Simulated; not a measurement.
# SnSe: how the settings move a single-point run

Aim: see which settings change the result for SnSe, by how much, and at what cost. The cell is built on a prototype (rocksalt) and needn't be the phase found in nature.

Program: an electronic-structure code. Level of theory: reference: DFT, HSE06, plane waves, PAW. These are calculated values, not measurements.

8 further runs of the same task are left out: 3 for a known fault of the program, 5 that didn't finish.

## 1. The starting structure

The structure is cubic, space group Fm-3m (No. 225). Conventional cell: a = 6.004 Å, b = 6.004 Å, c = 6.004 Å, α = 90.00°, β = 90.00°, γ = 90.00°. Around Sn (site symmetry m-3m) lie 6 Se at 3.00 Å. Se (site symmetry m-3m) is surrounded by 6 Sn at 3.00 Å.

As a file:

```cif
data_structure
_symmetry_space_group_name_H-M 'Fm-3m'
_symmetry_Int_Tables_number 225
_cell_length_a 6.0042
_cell_length_b 6.0042
_cell_length_c 6.0042
_cell_angle_alpha 90.000
_cell_angle_beta 90.000
_cell_angle_gamma 90.000
_cell_volume 216.46
loop_
_atom_site_label
_atom_site_type_symbol
_atom_site_symmetry_multiplicity
_atom_site_Wyckoff_symbol
_atom_site_fract_x
_atom_site_fract_y
_atom_site_fract_z
_atom_site_occupancy
Sn1 Sn 4 a 0.00000 0.00000 0.00000 1
Se1 Se 4 b 0.50000 0.00000 0.00000 1
```

## 2. Reference

input.yaml reads:

```yaml
crystal:
  lattice:
    - [0.0, 3.0021131514, 3.0021131514]
    - [3.0021131514, 0.0, 3.0021131514]
    - [3.0021131514, 3.0021131514, 0.0]
  atoms:
    - { symbol: Sn, position: [0.0, 0.0, 0.0] }
    - { symbol: Se, position: [0.5, 0.5, 0.5] }
kpoints:
  mp_grid: { grid: [4, 4, 4] }
hamiltonian:
  xc: hse06
scf:
  occupations: { method: fixed }
  n_extra_bands: 4
output:
  forces: true
  stress: true
  eigenvalues: true
```

Run with:

```console
$ dft run input.yaml --threads 4 --pin off --max-ram 3686MiB --backend cpu --events-out ev --progress --plain --runs-dir out
```

The program printed (excerpt; [...] marks lines left out):

```text
Warning: output.stress: scf.convergence.dr2_threshold = 1e-7 eV (the SCF's general default) is looser than the 2e-10 eV advised for a printed stress (1e-10 eV for each atom of the cell: 2). What an SCF threshold leaves in a stress goes as its square root, and in the free energy as the [...]
Warning: output.stress: scf.exx.energy_threshold = 1e-6 eV is looser than the 2e-8 eV advised for a stress under a hybrid functional (1e-8 eV for each atom of the cell: 2). Every SCF of the exchange loop can meet its threshold on dr2 while the loop round them stops early: no threshold on [...]
Warning: RAYON_NUM_THREADS=4 ignored (pool sized by the plan → 4); use --threads N
scf.n_extra_bands = 4 over 15 filled bands (N_el = 30.0): the run solves 19 bands
[...]
Pseudopotentials: kind: paw
Pseudopotential: Sn, paw, valence charge 14, recommended cutoff 420 eV (normal), Sn.paw
Pseudopotential: Se, paw, valence charge 16, recommended cutoff 420 eV (normal), Se.paw
Functional definition: HSE06
[...]
davidson cushion auto → on  (no smearing: the cushion is to keep the highest requested band from converging to the state above it; pin scf.eigensolver.cushion to override)
Crystal: 2 atoms, lattice volume = 54.114 Å³
Basis set: ecut = 420 eV, 1067 PW (Γ), exchange–correlation on 60×60×60 points (8 copies of the dense FFT grid, shifted against one another)
Bands: 19, of which v1, the nominal top of the filled ones, is band 15 counted from 1 (14 counted from 0)
Symmetry: 48 space group operations
Space group: Fm-3m (ITA 225), of the structure as read, at distance tolerance 3.8e-5 Å
k-points: 8 of 64
[...]
SCF iter   1: F=—  HF=-11494.210092 eV  |F-HF|=—  |Δ(HF+E_count)|=         —  Δρ=2.85e-3  dr2=6.85e-3  ethr=1.77e-3  ⟨swp⟩=8.4  Hψ=635  notcnv=0
[...]
SCF 1 stopped early in 4 iterations: F = -11494.209360 eV  dr2 = 3.33e-5
[...]
Frozen-core exchange: fock
[...]
SCF 2 stopped early in 6 iterations: F = -11499.680320 eV  dr2 = 1.75e-6
hybrid outer 1: dexx = +6.068e-3 eV, tail = 7.34e-5 eV
[...]
Frozen-core exchange: fock
[...]
SCF iter   5: F=-11499.680261 eV  HF=-11499.680261 eV  |F-HF|=6.24e-10  |Δ(HF+E_count)|=   1.22e-8  Δρ=7.25e-7  dr2=1.02e-9  ethr=5.21e-11  ⟨swp⟩=3.0  Hψ=393  notcnv=0
[...]
hybrid outer 2: dexx = +4.822e-7 eV, tail = 2.01e-8 eV, Δε = 3.54e-3 eV (about 1.21e-4 eV left of the loop's levels)
hybrid SCF converged: 2 outer / 11 inner (+4 warm-up), last move |dexx| = 4.82e-7 eV, tail = 2.01e-8 eV
Stability not checked: this state was not tested for a lower state beside it, because the functional holds exact exchange (a hybrid, or Hartree-Fock), whose exchange loop this test does not read (fock_operator; see scf.lower_state_search)
Free energy (F): -11499.680261 eV
Frozen-core exchange: fock
[...]
E sigma→0 (E₀):  -11499.680261 eV
Fermi energy:    9.206136 eV
[...]
--- Forces (eV/Å), atoms counted from 1 ---
  atom   1  Sn    -0.00000000     0.00000000    -0.00000000
  atom   2  Se    -0.00000000     0.00000000     0.00000000
[...]
--- Stress (GPa, compression-positive) ---
       -1.438284      -0.000000       0.000000
       -0.000000      -1.438284      -0.000000
        0.000000      -0.000000      -1.438284
  P = ⅓ Tr σ = -1.4383 GPa (-14.383 kbar)
--- Band table (eV; the first three rows and the last of 8) ---
  k-point 0: bands = ["-42.8300", "-42.8300", "-42.8263", "-42.8263", "-42.8263", "-14.9319", "-14.9319", "-14.9227", "-14.9227", "-14.9227", "-6.5175", "3.5930", "6.3576", "6.3576", "6.3576", "14.0352", "14.0352", "14.0352", "15.3900"]
[...]
```

Wall time 12 s (4 threads of an x86-64 CPU, shared host); peak memory 0.83 GiB.

## 3. Changing settings: mp_grid.grid [6, 6, 6], xc pbe

input.yaml: that of step 2 with these lines changed.

```diff
@@ -9,5 +9,5 @@
 kpoints:
-  mp_grid: { grid: [4, 4, 4] }
+  mp_grid: { grid: [6, 6, 6] }
 hamiltonian:
-  xc: hse06
+  xc: pbe
 scf:
```

Run with:

```console
$ dft run input.yaml --threads 4 --pin off --max-ram 3686MiB --backend cpu --events-out ev --progress --plain --runs-dir out
```

The program printed (excerpt; [...] marks lines left out):

```text
Warning: RAYON_NUM_THREADS=4 ignored (pool sized by the plan → 4); use --threads N
scf.n_extra_bands = 4 over 15 filled bands (N_el = 30.0): the run solves 19 bands
[...]
Pseudopotentials: kind: paw
Pseudopotential: Sn, paw, valence charge 14, recommended cutoff 420 eV (normal), Sn.paw
Pseudopotential: Se, paw, valence charge 16, recommended cutoff 420 eV (normal), Se.paw
Functional definition: PBE
[...]
Crystal: 2 atoms, lattice volume = 54.114 Å³
Basis set: ecut = 420 eV, 1067 PW (Γ), exchange–correlation on 60×60×60 points (8 copies of the dense FFT grid, shifted against one another)
Bands: 19, of which v1, the nominal top of the filled ones, is band 15 counted from 1 (14 counted from 0)
Symmetry: 48 space group operations
Space group: Fm-3m (ITA 225), of the structure as read, at distance tolerance 3.8e-5 Å
k-points: 16 of 216
[...]
SCF iter   1: F=—  HF=-11494.176648 eV  |F-HF|=—  |Δ(HF+E_count)|=         —  Δρ=7.44e-4  dr2=3.58e-4  ethr=1.77e-3  ⟨swp⟩=4.9  Hψ=1257  notcnv=0  defer=21
[...]
SCF iter   6: F=-11494.175849 eV  HF=-11494.175849 eV  |F-HF|=6.46e-9  |Δ(HF+E_count)|=   1.91e-7  Δρ=2.90e-6  dr2=3.73e-9  ethr=3.33e-10  ⟨swp⟩=8.0  Hψ=1673  notcnv=0
[...]
SCF converged after 6 iterations
Free energy (F): -11494.175849 eV
[...]
E sigma→0 (E₀):  -11494.175849 eV
Fermi energy:    9.179099 eV
[...]
--- Forces (eV/Å), atoms counted from 1 ---
  atom   1  Sn    -0.00000000     0.00000000     0.00000000
  atom   2  Se     0.00000000    -0.00000000     0.00000000
[...]
--- Stress (GPa, compression-positive) ---
        1.018618      -0.000000       0.000000
        0.000000       1.018618      -0.000000
       -0.000000      -0.000000       1.018618
  P = ⅓ Tr σ = 1.0186 GPa (10.186 kbar)
--- Band table (eV; the first three rows and the last of 16) ---
  k-point 0: bands = ["-38.5304", "-38.5304", "-38.5287", "-38.5287", "-38.5287", "-12.4218", "-12.4218", "-12.4218", "-12.4200", "-12.4200", "-4.7447", "4.1433", "6.9674", "6.9674", "6.9674", "13.5378", "13.5378", "13.5378", "15.0510"]
[...]
```

Wall time 0.71 s (4 threads of an x86-64 CPU, shared host); peak memory 0.39 GiB.

After a change of functional the difference of the totals has no physical meaning; the pressure goes from -1.4 to 1.0 GPa and the gap on the mesh goes from 0.53 to 0.61 eV. The k-point mesh changed too. Cost: 6 SCF cycles against 15, 0.71 s against 12 s.

## 4. Changing settings: exchange pbe, correlation pbe, coeff 1.0, omega 0.3

input.yaml: that of step 2 with these lines changed.

```diff
@@ -11,3 +11,3 @@
 hamiltonian:
-  xc: hse06
+  xc: { exchange: pbe, correlation: pbe, exx: { coeff: 1.0, omega: 0.3 } }
 scf:
```

Run with:

```console
$ dft run input.yaml --threads 4 --pin off --max-ram 3686MiB --backend cpu --events-out ev --progress --plain --runs-dir out
```

The program printed (excerpt; [...] marks lines left out):

```text
Warning: output.stress: scf.convergence.dr2_threshold = 1e-7 eV (the SCF's general default) is looser than the 2e-10 eV advised for a printed stress (1e-10 eV for each atom of the cell: 2). What an SCF threshold leaves in a stress goes as its square root, and in the free energy as the [...]
Warning: output.stress: scf.exx.energy_threshold = 1e-6 eV is looser than the 2e-8 eV advised for a stress under a hybrid functional (1e-8 eV for each atom of the cell: 2). Every SCF of the exchange loop can meet its threshold on dr2 while the loop round them stops early: no threshold on [...]
Warning: RAYON_NUM_THREADS=4 ignored (pool sized by the plan → 4); use --threads N
scf.n_extra_bands = 4 over 15 filled bands (N_el = 30.0): the run solves 19 bands
[...]
Pseudopotentials: kind: paw
Pseudopotential: Sn, paw, valence charge 14, recommended cutoff 420 eV (normal), Sn.paw
Pseudopotential: Se, paw, valence charge 16, recommended cutoff 420 eV (normal), Se.paw
Functional definition: unnamed
[...]
davidson cushion auto → on  (no smearing: the cushion is to keep the highest requested band from converging to the state above it; pin scf.eigensolver.cushion to override)
[...]
the search or the solves at the SCF's close seem to have found levels that the self-consistency loop had missed (the run counts 1). By its estimate they hold under 1e-12 electrons; where the run keeps them, the occupations were computed again with them
hybrid SCF converged: 4 outer / 17 inner (+4 warm-up), last move |dexx| = 2.25e-8 eV, tail = 1.24e-8 eV
Stability not checked: this state was not tested for a lower state beside it, because the functional holds exact exchange (a hybrid, or Hartree-Fock), whose exchange loop this test does not read (fock_operator; see scf.lower_state_search)
Free energy (F): -11516.671250 eV
Frozen-core exchange: fock
[...]
E sigma→0 (E₀):  -11516.671250 eV
Fermi energy:    9.494477 eV
[...]
--- Forces (eV/Å), atoms counted from 1 ---
  atom   1  Sn     0.00000000    -0.00000000    -0.00000000
  atom   2  Se    -0.00000000     0.00000000    -0.00000000
[...]
--- Stress (GPa, compression-positive) ---
       -4.279921      -0.000000       0.000000
       -0.000000      -4.279921      -0.000000
        0.000000       0.000000      -4.279921
  P = ⅓ Tr σ = -4.2799 GPa (-42.799 kbar)
--- Band table (eV; the first three rows and the last of 8) ---
  k-point 0: bands = ["-54.9717", "-54.9717", "-54.9634", "-54.9634", "-54.9634", "-21.6496", "-21.6496", "-21.6112", "-21.6112", "-21.6112", "-10.8613", "2.7693", "5.0076", "5.0076", "5.0076", "15.1885", "15.1885", "15.1885", "16.0749"]
[...]
```

Run time: 14 s. Hardware: 4 threads of an x86-64 CPU, shared host; peak memory 0.83 GiB.

After a change of functional the difference of the totals has no physical meaning; the pressure goes from -1.4 to -4.3 GPa and the gap on the mesh goes from 0.53 to 0.20 eV. At this fixed cell a lower pressure means that this functional prefers a smaller volume than the reference.

## 5. Changed: exchange pbe, correlation pbe, coeff 0.3, omega 0.2078

input.yaml: that of step 2 with these lines changed.

```diff
@@ -11,3 +11,6 @@
 hamiltonian:
-  xc: hse06
+  xc:
+    exchange: pbe
+    correlation: pbe
+    exx: { coeff: 0.3, omega: 0.2078 }
 scf:
```

Run with:

```console
$ dft run input.yaml --threads 4 --pin off --max-ram 3686MiB --backend cpu --events-out ev --progress --plain --runs-dir out
```

The program printed (excerpt; [...] marks lines left out):

```text
Warning: output.stress: scf.convergence.dr2_threshold = 1e-7 eV (the SCF's general default) is looser than the 2e-10 eV advised for a printed stress (1e-10 eV for each atom of the cell: 2). What an SCF threshold leaves in a stress goes as its square root, and in the free energy as the [...]
Warning: output.stress: scf.exx.energy_threshold = 1e-6 eV is looser than the 2e-8 eV advised for a stress under a hybrid functional (1e-8 eV for each atom of the cell: 2). Every SCF of the exchange loop can meet its threshold on dr2 while the loop round them stops early: no threshold on [...]
Warning: RAYON_NUM_THREADS=4 ignored (pool sized by the plan → 4); use --threads N
scf.n_extra_bands = 4 over 15 filled bands (N_el = 30.0): the run solves 19 bands
[...]
Pseudopotentials: kind: paw
Pseudopotential: Sn, paw, valence charge 14, recommended cutoff 420 eV (normal), Sn.paw
Pseudopotential: Se, paw, valence charge 16, recommended cutoff 420 eV (normal), Se.paw
Functional definition: unnamed
[...]
davidson cushion auto → on  (no smearing: the cushion is to keep the highest requested band from converging to the state above it; pin scf.eigensolver.cushion to override)
[...]
hybrid outer 2: dexx = +1.219e-6 eV, tail = 6.16e-8 eV, Δε = 5.22e-3 eV (about 2.18e-4 eV left of the loop's levels)
hybrid SCF converged: 2 outer / 11 inner (+4 warm-up), last move |dexx| = 1.22e-6 eV, tail = 6.16e-8 eV
Stability not checked: this state was not tested for a lower state beside it, because the functional holds exact exchange (a hybrid, or Hartree-Fock), whose exchange loop this test does not read (fock_operator; see scf.lower_state_search)
Free energy (F): -11500.788553 eV
Frozen-core exchange: fock
[...]
E sigma→0 (E₀):  -11500.788553 eV
Fermi energy:    9.221181 eV
[...]
--- Forces (eV/Å), atoms counted from 1 ---
  atom   1  Sn    -0.00000000    -0.00000000    -0.00000000
  atom   2  Se    -0.00000000    -0.00000000    -0.00000000
[...]
--- Stress (GPa, compression-positive) ---
       -1.696653       0.000000      -0.000000
        0.000000      -1.696653       0.000000
        0.000000      -0.000000      -1.696653
  P = ⅓ Tr σ = -1.6967 GPa (-16.967 kbar)
--- Band table (eV; the first three rows and the last of 8) ---
  k-point 0: bands = ["-43.6764", "-43.6764", "-43.6722", "-43.6722", "-43.6722", "-15.4284", "-15.4284", "-15.4173", "-15.4173", "-15.4173", "-6.8620", "3.4943", "6.2409", "6.2409", "6.2409", "14.1406", "14.1406", "14.1406", "15.4611"]
[...]
```

It took 12 s on 4 threads of an x86-64 CPU, shared host; peak memory 0.82 GiB.

After a change of functional the difference of the totals has no physical meaning; the gap on the mesh goes from 0.53 to 0.51 eV.

## 6. Changing settings: xc_grid 1

input.yaml: that of step 2 with these lines changed.

```diff
@@ -19 +19,3 @@
   eigenvalues: true
+basis:
+  xc_grid: 1
```

Run with:

```console
$ dft run input.yaml --threads 4 --pin off --max-ram 3686MiB --backend cpu --events-out ev --progress --plain --runs-dir out
```

The program printed (excerpt; [...] marks lines left out):

```text
Warning: output.stress: scf.convergence.dr2_threshold = 1e-7 eV (the SCF's general default) is looser than the 2e-10 eV advised for a printed stress (1e-10 eV for each atom of the cell: 2). What an SCF threshold leaves in a stress goes as its square root, and in the free energy as the [...]
Warning: output.stress: scf.exx.energy_threshold = 1e-6 eV is looser than the 2e-8 eV advised for a stress under a hybrid functional (1e-8 eV for each atom of the cell: 2). Every SCF of the exchange loop can meet its threshold on dr2 while the loop round them stops early: no threshold on [...]
Warning: RAYON_NUM_THREADS=4 ignored (pool sized by the plan → 4); use --threads N
scf.n_extra_bands = 4 over 15 filled bands (N_el = 30.0): the run solves 19 bands
[...]
Pseudopotentials: kind: paw
Pseudopotential: Sn, paw, valence charge 14, recommended cutoff 420 eV (normal), Sn.paw
Pseudopotential: Se, paw, valence charge 16, recommended cutoff 420 eV (normal), Se.paw
Functional definition: HSE06
[...]
davidson cushion auto → on  (no smearing: the cushion is to keep the highest requested band from converging to the state above it; pin scf.eigensolver.cushion to override)
[...]
hybrid outer 2: dexx = +4.822e-7 eV, tail = 2.01e-8 eV, Δε = 3.54e-3 eV (about 1.21e-4 eV left of the loop's levels)
hybrid SCF converged: 2 outer / 11 inner (+4 warm-up), last move |dexx| = 4.82e-7 eV, tail = 2.01e-8 eV
Stability not checked: this state was not tested for a lower state beside it, because the functional holds exact exchange (a hybrid, or Hartree-Fock), whose exchange loop this test does not read (fock_operator; see scf.lower_state_search)
Free energy (F): -11499.680264 eV
Frozen-core exchange: fock
[...]
E sigma→0 (E₀):  -11499.680264 eV
Fermi energy:    9.206140 eV
[...]
--- Forces (eV/Å), atoms counted from 1 ---
  atom   1  Sn    -0.00000000     0.00000000    -0.00000000
  atom   2  Se    -0.00000000     0.00000000     0.00000000
[...]
--- Stress (GPa, compression-positive) ---
       -1.438182      -0.000000      -0.000000
       -0.000000      -1.438182       0.000000
       -0.000000      -0.000000      -1.438182
  P = ⅓ Tr σ = -1.4382 GPa (-14.382 kbar)
--- Band table (eV; the first three rows and the last of 8) ---
  k-point 0: bands = ["-42.8300", "-42.8300", "-42.8263", "-42.8263", "-42.8263", "-14.9319", "-14.9319", "-14.9227", "-14.9227", "-14.9227", "-6.5175", "3.5930", "6.3576", "6.3576", "6.3576", "14.0352", "14.0352", "14.0352", "15.3900"]
[...]
```

It took 9.7 s on 4 threads of an x86-64 CPU, shared host; peak memory 0.81 GiB.

Changing the numerical grids hardly moves the energy: 0.0 meV/atom.

## 7. Comparison

```tsv
run	ending	energy change	pressure (GPa)	gap (eV)	force (eV/Å)	cycles	time
reference	converged	0	-1.4	0.53	0.00	15	12 s
1: mp_grid.grid [6, 6, 6], xc pbe	converged	not comparable	1.0	0.61	0.00	6	0.71 s
2: exchange pbe, correlation pbe, coeff 1.0, omega 0.3	converged	not comparable	-4.3	0.20	0.00	21	14 s
3: exchange pbe, correlation pbe, coeff 0.3, omega 0.2078	converged	not comparable	-1.7	0.51	0.00	15	12 s
4: xc_grid 1	converged	0.0 meV/atom	-1.4	0.53	0.00	15	9.7 s
```

Residual by cycle in the longest SCF loop of each run; runs are numbered as in the table. The quantity is the density residual dr2, in eV.

```tsv
cycle	reference	run 1	run 2	run 3	run 4
1	0.0118	3.6e-4	0.087	0.0161	0.0118
2	0.00299	6.6e-5	0.0177	0.00395	0.00299
3	8.1e-4	9.1e-6	0.044	0.0014	8.1e-4
4	2.1e-4	8.2e-7	0.0119	3.8e-4	2.1e-4
5	8.0e-6	2.6e-7	0.00413	2.1e-5	8.0e-6
6	1.7e-6	3.7e-9	0.00128	5.2e-6	1.7e-6
7	-	-	1.8e-4	-	-
```

What this shows: «xc_grid 1» leaves the energy as it was. Of the variants the dearest is «exchange pbe, correlation pbe, coeff 1.0, omega 0.3» (14 s), the cheapest «mp_grid.grid [6, 6, 6], xc pbe» (0.71 s), on a shared host.
